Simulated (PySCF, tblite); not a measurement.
**AlClFH₄NO₃Si, a small molecule taken as a stand-in for a surface group (Si site with back bonds F, O[Al](O)O, N): NMR shifts, core binding energies and electronic excitations**

What NMR shifts, core binding energies and electronic excitations should one expect for `N[Si](F)(Cl)[O][Al]([OH])[OH]`?

Computed with tblite 0.8.0 and PySCF 2.14.0; each step states its level. No surroundings beyond the atoms listed, unless a continuum is named. Atoms count from 0, parts from 1.

### 1 The system as given

12 atoms, charge 0, multiplicity 1; geometry: distance geometry start.

### 2 Geometry optimisation with GFN2-xTB

The job: settings as JSON, then the geometry in Å.

```
{"job": {"kind": "relax", "xc": "GFN2-xTB", "basis": "xTB"}, "charge": 0, "multiplicity": 1}
Si     0.443668    -1.529733     0.053595
F      0.734105    -2.536251     1.380233
O      0.764411     0.150792     0.514262
Al    -0.500317     1.518887     0.408842
O     -1.383640     1.736464    -1.200292
O     -1.532973     1.810919     1.939050
N     -1.278974    -1.675745    -0.488508
Cl     1.742272    -2.048726    -1.563309
H     -2.172114     2.222090    -1.379595
H     -1.405847     1.385284     2.795655
H     -1.780658    -2.500491    -0.099041
H     -1.466736    -1.463692    -1.459360
```

With the program's defaults for keys left out, this is: GFN2-xTB geometry optimisation, gas phase.

Started as:

```sh
$ OMP_NUM_THREADS=1 python cluster_run.py task.json out
```

The driver reads the jobs from task.json and runs them one after another.

Log:

```text
step      E/eV     max force
  0    -803.09221    3.177
  1    -803.72323    2.592
  2    -804.77975    2.269
  3    -805.00118    1.249
  4    -805.09741    0.784
  5    -805.11950    0.390
  6    -805.14860    0.341
  7    -805.16513    0.375
  8    -805.18050    0.386
  9    -805.19017    0.297
 10    -805.19817    0.230
 11    -805.20530    0.275
 12    -805.21181    0.254
 13    -805.21684    0.169
 14    -805.22126    0.170
 15    -805.22544    0.167
 16    -805.22941    0.195
 17    -805.23343    0.182
 18    -805.23672    0.115
 19    -805.23817    0.109
 20    -805.23875    0.068
 21    -805.23937    0.078
 22    -805.24007    0.086
 23    -805.24123    0.121
 24    -805.24278    0.165
 25    -805.24412    0.120
 26    -805.24496    0.065
 27    -805.24547    0.064
 28    -805.24605    0.084
 29    -805.24710    0.111
 30    -805.24880    0.137
 31    -805.25057    0.154
 32    -805.25199    0.133
 33    -805.25327    0.075
 34    -805.25401    0.073
 35    -805.25474    0.187
 36    -805.25638    0.171
 37    -805.25956    0.205
 38    -805.26360    0.223
 39    -805.26695    0.185
 40    -805.27047    0.181
 41    -805.27182    0.351
 42    -805.27419    0.115
 43    -805.27614    0.118
 44    -805.28892    0.267
 45    -805.30208    0.362
 46    -805.31352    0.440
 47    -805.32667    0.501
 48    -805.33971    0.343
 49    -805.36532    0.391
 50    -805.38439    0.712
 51    -805.41184    0.485
 52    -805.42722    0.180
 53    -805.43342    0.182
 54    -805.43601    0.187
 55    -805.44169    0.228
 56    -805.45002    0.238
 57    -805.46021    0.316
 58    -805.46937    0.345
 59    -805.47453    0.278
 60    -805.47819    0.154
 61    -805.48190    0.224
 62    -805.48714    0.158
 63    -805.49033    0.147
 64    -805.49381    0.175
 65    -805.49562    0.130
 66    -805.49797    0.145
 67    -805.50123    0.204
 68    -805.50615    0.266
 69    -805.51190    0.227
 70    -805.51646    0.193
 71    -805.51784    0.261
 72    -805.51967    0.098
 73    -805.52081    0.088
 74    -805.52426    0.158
 75    -805.52717    0.166
 76    -805.53013    0.155
 77    -805.53161    0.085
 78    -805.53227    0.071
 79    -805.53260    0.076
 80    -805.53307    0.080
 81    -805.53355    0.054
 82    -805.53399    0.053
 83    -805.53428    0.041
 84    -805.53461    0.047
 85    -805.53500    0.048
 86    -805.53545    0.049
 87    -805.53592    0.064
 88    -805.53635    0.054
 89    -805.53666    0.040
 90    -805.53685    0.046
 91    -805.53702    0.038
 92    -805.53724    0.043
 93    -805.53768    0.060
 94    -805.53845    0.089
 95    -805.53936    0.090
 96    -805.54019    0.074
 97    -805.54072    0.056
 98    -805.54106    0.106
 99    -805.54127    0.041
100    -805.54146    0.036
101    -805.54161    0.045
102    -805.54178    0.041
103    -805.54199    0.035
104    -805.54224    0.038
105    -805.54244    0.039
106    -805.54260    0.041
107    -805.54280    0.049
108    -805.54305    0.042
109    -805.54334    0.040
110    -805.54355    0.043
111    -805.54374    0.035
112    -805.54387    0.028
113    -805.54395    0.018
114    -805.54399    0.019
115    -805.54401    0.017
116    -805.54402    0.010
117    -805.54404    0.018
118    -805.54405    0.016
119    -805.54407    0.023
120    -805.54408    0.023
121    -805.54410    0.019
122    -805.54412    0.010
123    -805.54413    0.006
```

Along the way:

| step | energy from step 0 (eV) | largest force (eV/Å) |
| --- | --- | --- |
| 0 | 0.0000 | 3.1768 |
| 5 | -2.0273 | 0.3902 |
| 10 | -2.1060 | 0.2291 |
| 15 | -2.1332 | 0.1676 |
| 20 | -2.1465 | 0.0677 |
| 25 | -2.1519 | 0.1208 |
| 30 | -2.1566 | 0.1370 |
| 35 | -2.1625 | 0.1879 |
| 40 | -2.1783 | 0.1809 |
| 45 | -2.2099 | 0.3620 |
| 50 | -2.2922 | 0.7121 |
| 55 | -2.3495 | 0.2285 |
| 60 | -2.3860 | 0.1540 |
| 65 | -2.4034 | 0.1298 |
| 70 | -2.4243 | 0.1924 |
| 75 | -2.4350 | 0.1662 |
| 80 | -2.4409 | 0.0801 |
| 85 | -2.4428 | 0.0470 |
| 90 | -2.4446 | 0.0452 |
| 95 | -2.4471 | 0.0900 |
| 100 | -2.4493 | 0.0353 |
| 105 | -2.4502 | 0.0387 |
| 110 | -2.4513 | 0.0432 |
| 115 | -2.4518 | 0.0170 |
| 120 | -2.4519 | 0.0227 |
| 123 | -2.4519 | 0.0064 |

Close pairs (by a distance rule), those that changed most:

| bond | before (Å) | after (Å) | change (Å) |
| --- | --- | --- | --- |
| Al3–N6 | 3.408 | 2.107 | -1.301 |
| Si0–Al3 | 3.211 | 2.562 | -0.649 |
| Al3–O5 | 1.869 | 1.641 | -0.228 |
| Al3–O4 | 1.848 | 1.637 | -0.211 |
| Si0–O2 | 1.772 | 1.568 | -0.204 |
| Si0–Cl7 | 2.138 | 1.975 | -0.163 |
| Si0–F1 | 1.690 | 1.605 | -0.085 |
| N6–H10 | 1.041 | 1.014 | -0.027 |

Bonds that formed: Al3–N6.

### 3 Relaxing the molecule at PBE0-D3(BJ)/def2-SVP

The job: settings as JSON, then the geometry in Å.

```
{"job": {"xc": "PBE0", "basis": "def2-SVP", "d3": "d3bj", "grid": 2, "kind": "geom", "shake": 0.01}, "charge": 0, "multiplicity": 1}
Si     1.235331    -0.970824    -0.110566
F      1.490036    -1.995548     1.068444
O      1.415707     0.553997     0.270878
Al    -0.298343     1.068976     0.233355
O     -0.692615     1.781551    -1.199077
O     -0.972406     1.265725     1.733985
N     -0.577060    -0.969265    -0.250915
Cl     2.084237    -1.611756    -1.769215
H     -0.709826     2.369188    -1.915579
H     -0.935709     1.253540     2.689487
H     -1.049716    -1.582018     0.427103
H     -0.951145    -1.191150    -1.160898
```

Log:

```text
step   0  E = -1373.79355985  max force = 0.027330
step   1  E = -1373.80218320  max force = 0.006339
step   2  E = -1373.80294190  max force = 0.006251
step   3  E = -1373.80562874  max force = 0.012501
step   4  E = -1373.80633375  max force = 0.007786
step   5  E = -1373.80711233  max force = 0.003059
step   6  E = -1373.80721596  max force = 0.003195
step   7  E = -1373.80733305  max force = 0.001289
step   8  E = -1373.80745012  max force = 0.001515
step   9  E = -1373.80752972  max force = 0.001934
step  10  E = -1373.80762723  max force = 0.002461
step  11  E = -1373.80771099  max force = 0.002605
step  12  E = -1373.80779914  max force = 0.001540
step  13  E = -1373.80784674  max force = 0.001682
step  14  E = -1373.80787382  max force = 0.001619
step  15  E = -1373.80789294  max force = 0.000928
step  16  E = -1373.80790330  max force = 0.000791
step  17  E = -1373.80790949  max force = 0.000494
step  18  E = -1373.80791319  max force = 0.000654
step  19  E = -1373.80791862  max force = 0.000411
optimisation converged
```

Wall time 4.9 min (1 thread of Arm Neoverse V1, shared host); peak memory 0.73 GiB.

Along the way:

| step | energy from step 0 (eV) | largest force component (eV/Å) |
| --- | --- | --- |
| 0 | 0.0000 | 1.4054 |
| 1 | -0.2347 | 0.3260 |
| 2 | -0.2553 | 0.3214 |
| 3 | -0.3284 | 0.6428 |
| 4 | -0.3476 | 0.4004 |
| 5 | -0.3688 | 0.1573 |
| 6 | -0.3716 | 0.1643 |
| 7 | -0.3748 | 0.0663 |
| 8 | -0.3780 | 0.0779 |
| 9 | -0.3801 | 0.0995 |
| 10 | -0.3828 | 0.1265 |
| 11 | -0.3851 | 0.1340 |
| 12 | -0.3875 | 0.0792 |
| 13 | -0.3888 | 0.0865 |
| 14 | -0.3895 | 0.0833 |
| 15 | -0.3900 | 0.0477 |
| 16 | -0.3903 | 0.0407 |
| 17 | -0.3905 | 0.0254 |
| 18 | -0.3906 | 0.0336 |
| 19 | -0.3907 | 0.0211 |

Close pairs (by a distance rule), those that changed most:

| bond | before (Å) | after (Å) | change (Å) |
| --- | --- | --- | --- |
| Al3–O4 | 1.648 | 1.708 | +0.060 |
| Si0–Cl7 | 1.970 | 2.029 | +0.059 |
| Al3–O5 | 1.657 | 1.708 | +0.052 |
| Al3–N6 | 2.113 | 2.077 | -0.037 |
| O4–H8 | 0.927 | 0.957 | +0.031 |
| Si0–Al3 | 2.575 | 2.600 | +0.025 |
| Si0–F1 | 1.583 | 1.607 | +0.024 |
| O2–Al3 | 1.790 | 1.812 | +0.022 |

The end geometry stands in the next job.

| at the end point | value |
| --- | --- |
| point group (found at 0.08 Å tolerance) | C1 |
| rotational constants (GHz, main isotopes) | 2.142, 0.811, 0.679 |
| dipole moment (D) | 2.36 |

### 4 NMR shieldings: PBE0/pcSseg-1

The job: settings as JSON, then the geometry in Å.

```
{"job": {"kind": "nmr", "xc": "PBE0", "basis": "pcSseg-1"}, "charge": 0, "multiplicity": 1}
Si     1.102063    -1.221577    -0.186349
F      1.366996    -2.306571     0.969071
O      1.501339     0.291306     0.160020
Al    -0.156722     1.020449     0.200260
O     -0.696387     1.784760    -1.228224
O     -0.717481     1.547246     1.725538
N     -0.675056    -0.943089    -0.234688
Cl     1.796946    -1.997072    -1.928274
H     -0.939379     2.710093    -1.265801
H     -0.179828     1.551376     2.518113
H     -1.235930    -1.470381     0.435497
H     -1.127912    -0.994692    -1.148706
```

Level: GIAO PBE0/pcSseg-1 NMR shielding, non-relativistic, gas phase.

Log:

```text
coarse grid: 12760 points
cycle   1  E = -1373.9062406687  dE =  1.100e+00  |g| = 1.412e+00  |ddm| = 3.430e+00
cycle   2  E = -1373.3497832861  dE =  5.565e-01  |g| = 2.234e+00  |ddm| = 2.610e+00
cycle   3  E = -1374.2565835538  dE = -9.068e-01  |g| = 1.861e-01  |ddm| = 1.826e+00
cycle   4  E = -1374.2615946333  dE = -5.011e-03  |g| = 1.001e-01  |ddm| = 1.800e-01
cycle   5  E = -1374.2632679113  dE = -1.673e-03  |g| = 2.140e-02  |ddm| = 6.688e-02
cycle   6  E = -1374.2633464753  dE = -7.856e-05  |g| = 5.745e-03  |ddm| = 1.846e-02
cycle   7  E = -1374.2633520098  dE = -5.534e-06  |g| = 1.757e-03  |ddm| = 4.599e-03
final grid: 113272 points
cycle   8  E = -1374.3382719542  dE = -2.844e-05  |g| = 1.221e-02  |ddm| = 1.675e-02
cycle   9  E = -1374.3382332588  dE =  3.870e-05  |g| = 1.900e-02  |ddm| = 1.877e-02
cycle  10  E = -1374.3382977066  dE = -6.445e-05  |g| = 1.072e-03  |ddm| = 1.190e-02
cycle  11  E = -1374.3382978593  dE = -1.526e-07  |g| = 5.052e-04  |ddm| = 9.568e-04
cycle  12  E = -1374.3382979023  dE = -4.305e-08  |g| = 7.376e-05  |ddm| = 3.294e-04
cycle  13  E = -1374.3382979031  dE = -7.692e-10  |g| = 3.232e-05  |ddm| = 7.300e-05
cycle  14  E = -1374.3382979033  dE = -1.837e-10  |g| = 6.099e-06  |ddm| = 2.272e-05
converged SCF energy = -1374.3382979033

GIAO shielding tensors (ppm)
atom      isotropic    diamagn.    paramagn.     s11        s22        s33       span
  0 Si     396.277     878.743    -482.466    329.173    393.863    465.794    136.621
  1 F      295.267     467.635    -172.367    245.471    264.193    376.137    130.666
  2 O      177.840     396.225    -218.386    129.554    173.971    229.994    100.440
  3 Al     495.296     796.578    -301.282    425.206    488.531    572.151    146.945
  4 O      324.175     388.898     -64.723    298.262    315.584    358.677     60.415
  5 O      322.462     389.772     -67.309    292.787    316.939    357.661     64.874
  6 N      213.427     327.478    -114.051    188.770    210.502    241.009     52.239
  7 Cl     890.662    1147.808    -257.146    795.215    824.567   1052.203    256.988
  8 H       30.428      30.804      -0.376     21.861     23.582     45.841     23.980
  9 H       30.306      31.819      -1.513     22.010     24.256     44.652     22.642
 10 H       29.277      31.994      -2.717     23.809     24.390     39.631     15.822
 11 H       29.197      32.257      -3.060     24.429     25.059     38.104     13.675
```

It took 31 s on 1 thread of Arm Neoverse V1, shared host; peak memory 0.95 GiB.

Shifts follow as δ = σ(reference) − σ, with reference shieldings (ppm) from runs at the same level and on the same kind of geometry: ¹H TMS 31.27, ²⁹Si TMS 352.0, ¹⁹F CFCl3 177.2, ¹⁵N NH3 265.7, ¹⁷O H2O 334.6, ²⁷Al AlH4- 489.3, ³⁵Cl HCl 943. The references are single molecules in the gas phase, so shifts against H2O, NH3, PH3, H3PO4 or CFCl3 are not on the usual liquid scales and can be off by tens of ppm. Shifts against hydride references such as AlH4− lie on their own scale.

| atoms | environment | σ (ppm) | δ (ppm) |
| --- | --- | --- | --- |
| H11 | hydrogen on a nitrogen bonded to Al, Si | 29.20 | 2.07 |
| H10 | hydrogen on a nitrogen bonded to Al, Si | 29.28 | 1.99 |
| H9 | hydrogen on an oxygen bonded to Al | 30.31 | 0.96 |
| H8 | hydrogen on an oxygen bonded to Al | 30.43 | 0.84 |
| Si0 |  | 396.3 | -44.3 |
| F1 | fluorine bonded to Si | 295.3 | -118.0 |
| O2 | oxygen bonded to Al, Si | 177.8 | 156.7 |
| O5 | oxygen bonded to Al, H | 322.5 | 12.1 |
| O4 | oxygen bonded to Al, H | 324.2 | 10.4 |
| Al3 |  | 495.3 | -6.0 |
| N6 | nitrogen bonded to Al, Si, 2 H | 213.4 | 52.2 |
| Cl7 | chlorine bonded to Si | 891 | 53 |

The run also stored atomic charges by several schemes (e):

| atoms | Mulliken | IAO | Hirshfeld | ESP fit |
| --- | --- | --- | --- | --- |
| Si0 | 1.35 | 1.54 | 0.52 | 0.82 |
| F1 | -0.40 | -0.51 | -0.19 | -0.26 |
| O2 | -0.74 | -0.91 | -0.39 | -0.63 |
| Al3 | 1.11 | 1.30 | 0.56 | 1.22 |
| O4 | -0.67 | -0.84 | -0.41 | -0.88 |
| O5 | -0.66 | -0.83 | -0.41 | -0.89 |
| N6 | -0.73 | -0.79 | -0.23 | -0.88 |
| Cl7 | -0.29 | -0.27 | -0.09 | -0.15 |

Mayer bond orders: Si0–F1 0.97, Si0–O2 1.21, O2–Al3 0.68, Al3–O4 0.96, Al3–O5 1.00, Si0–N6 0.74, Si0–Cl7 1.02, Al3–N6 0.39.

Ring of atoms Si0, O2, Al3, N6: NICS(0) -8.5, NICS(1) -3.5, NICS(1)zz -0.7 ppm (means of both faces).

(Part 1 of 2 ends here.)
